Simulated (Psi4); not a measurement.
**CH6B2O (SMILES BB(C)O): M06-L/6-31G(d) (spherical functions, ints tolerance 1e-06, sweep point 3)**

Aim: the vertical ionisation energy of CH6B2O at M06-L/6-31G* (spherical functions, ints tolerance 1e-06, sweep point 3), from 2 runs. 

Program for the calculation: Psi4 1.11.

4 further runs of the same task are left out: 4 set aside as unsound or not needed. Runs told in other sessions of the task aren't counted.

### 1 The system as given

CH6B2O has 10 atoms, charge 0, and is taken as a singlet. As SMILES, `BB(C)O`. Geometry: relaxed at PBE0-D4/def2-TZVP. This is one conformer, not always the lowest.

Bond lengths: B1–B2 1.681 Å, B2–C3 1.575 Å, B2–O4 1.367 Å, B1–H5 1.201 Å, B1–H6 1.200 Å, C3–H7 1.093 Å, C3–H8 1.094 Å, C3–H9 1.097 Å, O4–H10 0.959 Å. Some angles: B1–B2–C3 118.7°, B1–B2–O4 125.5°, C3–B2–O4 115.8°, B2–B1–H5 121.9°, B2–B1–H6 122.5°, B2–C3–H7 113.8°, B2–C3–H8 111.5°, B2–C3–H9 108.5°, B2–O4–H10 114.4°, H5–B1–H6 115.4°.

### 2 The energy at M06-L/6-31G(d) (spherical functions, ints tolerance 1e-06, sweep point 3)

Input file ch6b2o.inp:

```
memory 1600 MB

molecule {
  0 1
  B     -2.18716902     1.56242556    -1.17559862
  B      0.54688674     0.08673843    -0.51211578
  C      0.71299367    -1.57735440     1.95057531
  O      2.70722165     0.22260974    -1.92355222
  H     -3.79910540     0.58978352    -2.44190410
  H     -2.72196151     3.58840094    -0.30651358
  H     -1.03273533    -2.59081452     2.39220430
  H      2.26842724    -2.93379981     1.84380578
  H      1.08224615    -0.32975721     3.56534628
  H      2.58004308     1.28463582    -3.38695613
  units au
  symmetry c1
}

set basis 6-31G*
set puream true
set scf_type direct
set dft_radial_points 99
set dft_spherical_points 590
set ints_tolerance 1e-06
set maxiter 60

e_tot, wfn = energy("m06-l", return_wfn=True)
print_variables()
```

Command:

```
$ psi4 ch6b2o.inp ch6b2o.out -n 1
```

ch6b2o.out:

```text
[...]
  Running in c1 symmetry.
[...]
  Nuclear repulsion =   97.142584370035763
[...]
  Multiplicity = 1
[...]
  Nalpha       = 15
  Nbeta        = 15
[...]
    Number of basis functions: 68
[...]
   @DF-RKS iter   1:  -166.31727457489822   -5.15498e-01   1.17210e-02 DIIS/ADIIS
[...]
   @RKS iter  12:  -166.62261360445356   -1.80577e-09   9.52883e-07 DIIS
[...]
    Orbital Energies [Eh]
    ---------------------
    Doubly Occupied:
       1A    -18.994011     2A    -10.021171     3A     -6.635958
       4A     -6.635088     5A     -0.998541     6A     -0.656791
       7A     -0.512708     8A     -0.473488     9A     -0.371680
      10A     -0.364712    11A     -0.348769    12A     -0.329831
      13A     -0.318399    14A     -0.300345    15A     -0.232334
[...]
  @RKS Final Energy:  -166.62261360445356
   => Energetics <=
    Nuclear Repulsion Energy =             97.1425843700357632
    One-Electron Energy =                -417.1962738962506592
    Two-Electron Energy =                 177.8558412880886408
    DFT Exchange-Correlation Energy =     -24.4247653663273070
    Empirical Dispersion Energy =           0.0000000000000000
    VV10 Nonlocal Energy =                  0.0000000000000000
    Total Energy =                       -166.6226136044535622
[...]
 Multipole Moments:
 ------------------------------------------------------------------------------------
     Multipole            Electronic (a.u.)      Nuclear  (a.u.)        Total (a.u.)
 ------------------------------------------------------------------------------------
 L = 1.  Multiply by 2.5417464519 to convert [e a0] to [Debye]
 Dipole X            :          1.1170127           -1.1006467            0.0163660
 Dipole Y            :          1.3705969           -1.1100459            0.2605510
 Dipole Z            :         -2.8498246            2.5257598           -0.3240648
 Magnitude           :                                                    0.4161402
[...]
```

Run time: 24 s. Hardware: 1 thread of AMD EPYC 9R45 (Zen 5), shared host; peak memory 1.1 GiB.

### 3 The doublet cation

Input file input.inp:

```
memory 1.6 GB

molecule system {
  1 2
  B     -2.18716902     1.56242556    -1.17559862
  B      0.54688674     0.08673843    -0.51211578
  C      0.71299367    -1.57735440     1.95057531
  O      2.70722165     0.22260974    -1.92355222
  H     -3.79910540     0.58978352    -2.44190410
  H     -2.72196151     3.58840094    -0.30651358
  H     -1.03273533    -2.59081452     2.39220430
  H      2.26842724    -2.93379981     1.84380578
  H      1.08224615    -0.32975721     3.56534628
  H      2.58004308     1.28463582    -3.38695613
  units bohr
  symmetry c1
}

set globals {
  basis 6-31G*
  reference uks
  puream true
  scf_type direct
  dft_radial_points 99
  dft_spherical_points 590
  ints_tolerance 1e-06
  maxiter 100
}

energy('m06-l')
```

Command:

```
$ psi4 input.inp input.out -n 1
```

input.out:

```text
[...]
  Running in c1 symmetry.
[...]
  Nuclear repulsion =   97.142584370035763
[...]
  Multiplicity = 2
[...]
  Nalpha       = 15
  Nbeta        = 14
[...]
    Number of basis functions: 68
[...]
   @DF-UKS iter   1:  -166.05624665892410   -2.54470e-01   9.98304e-03 ADIIS/DIIS
[...]
   @UKS iter  12:  -166.26646981079372   -7.85088e-08   9.68201e-07 DIIS
[...]
   @S^2 Observed:                7.530447761E-01
[...]
    Orbital Energies [Eh]
    ---------------------
    Alpha Occupied:
       1A    -19.267900     2A    -10.273873     3A     -6.941294
       4A     -6.929201     5A     -1.264253     6A     -0.908385
       7A     -0.771803     8A     -0.750112     9A     -0.634752
      10A     -0.609792    11A     -0.604323    12A     -0.576203
      13A     -0.563137    14A     -0.549980    15A     -0.523568
    Alpha Virtual:
      16A     -0.322878    17A     -0.262692    18A     -0.122171
      19A     -0.062667    20A     -0.048439    21A     -0.046762
      22A     -0.034849    23A     -0.011966    24A      0.015184
      25A      0.046410    26A      0.084638    27A      0.208593
[...]
  @UKS Final Energy:  -166.26646981079372
   => Energetics <=
    Nuclear Repulsion Energy =             97.1425843700357632
    One-Electron Energy =                -409.4517644429735697
    Two-Electron Energy =                 170.0929726698527702
    DFT Exchange-Correlation Energy =     -24.0502624077086935
    Empirical Dispersion Energy =           0.0000000000000000
    VV10 Nonlocal Energy =                  0.0000000000000000
    Total Energy =                       -166.2664698107937227
  UHF NO Occupations:
  HONO-2 :   13  A 1.9997260
  HONO-1 :   14  A 1.9991242
[...]
 Multipole Moments:
 ------------------------------------------------------------------------------------
     Multipole            Electronic (a.u.)      Nuclear  (a.u.)        Total (a.u.)
 ------------------------------------------------------------------------------------
 L = 1.  Multiply by 2.5417464519 to convert [e a0] to [Debye]
 Dipole X            :          0.3716126           -1.1006467           -0.7290341
 Dipole Y            :          1.5948295           -1.1100459            0.4847837
 Dipole Z            :         -2.7565483            2.5257598           -0.2307885
 Magnitude           :                                                    0.9054111
[...]
```

It took 39 s on 1 thread of AMD EPYC 9R45 (Zen 5), shared host; peak memory 1.1 GiB.

### 4 Results

At M06-L/6-31G* (spherical functions, ints tolerance 1e-06, sweep point 3):

| quantity | value |
| --- | --- |
| singlet CH6B2O: total energy | -166.62261 Eh |
| singlet CH6B2O: dipole moment | 1.06 D |
| singlet CH6B2O: HOMO energy | -6.32 eV |
| singlet CH6B2O: LUMO energy | -1.91 eV |
| singlet CH6B2O: HOMO–LUMO gap | 4.42 eV |
| doublet cation: total energy | -166.26647 Eh |
| doublet cation: HOMO energy (highest over α and β) | -14.25 eV |
| doublet cation: LUMO energy (lowest over α and β) | -12.92 eV |
| doublet cation: ⟨S²⟩ | 0.753 |
| vertical ionisation energy (to the doublet cation) | 9.691 eV |

In words: Removing an electron at fixed nuclei costs 9.69 eV (223 kcal/mol). The negative HOMO energy of the first species, 6.32 eV, lies 3.37 eV below that difference.
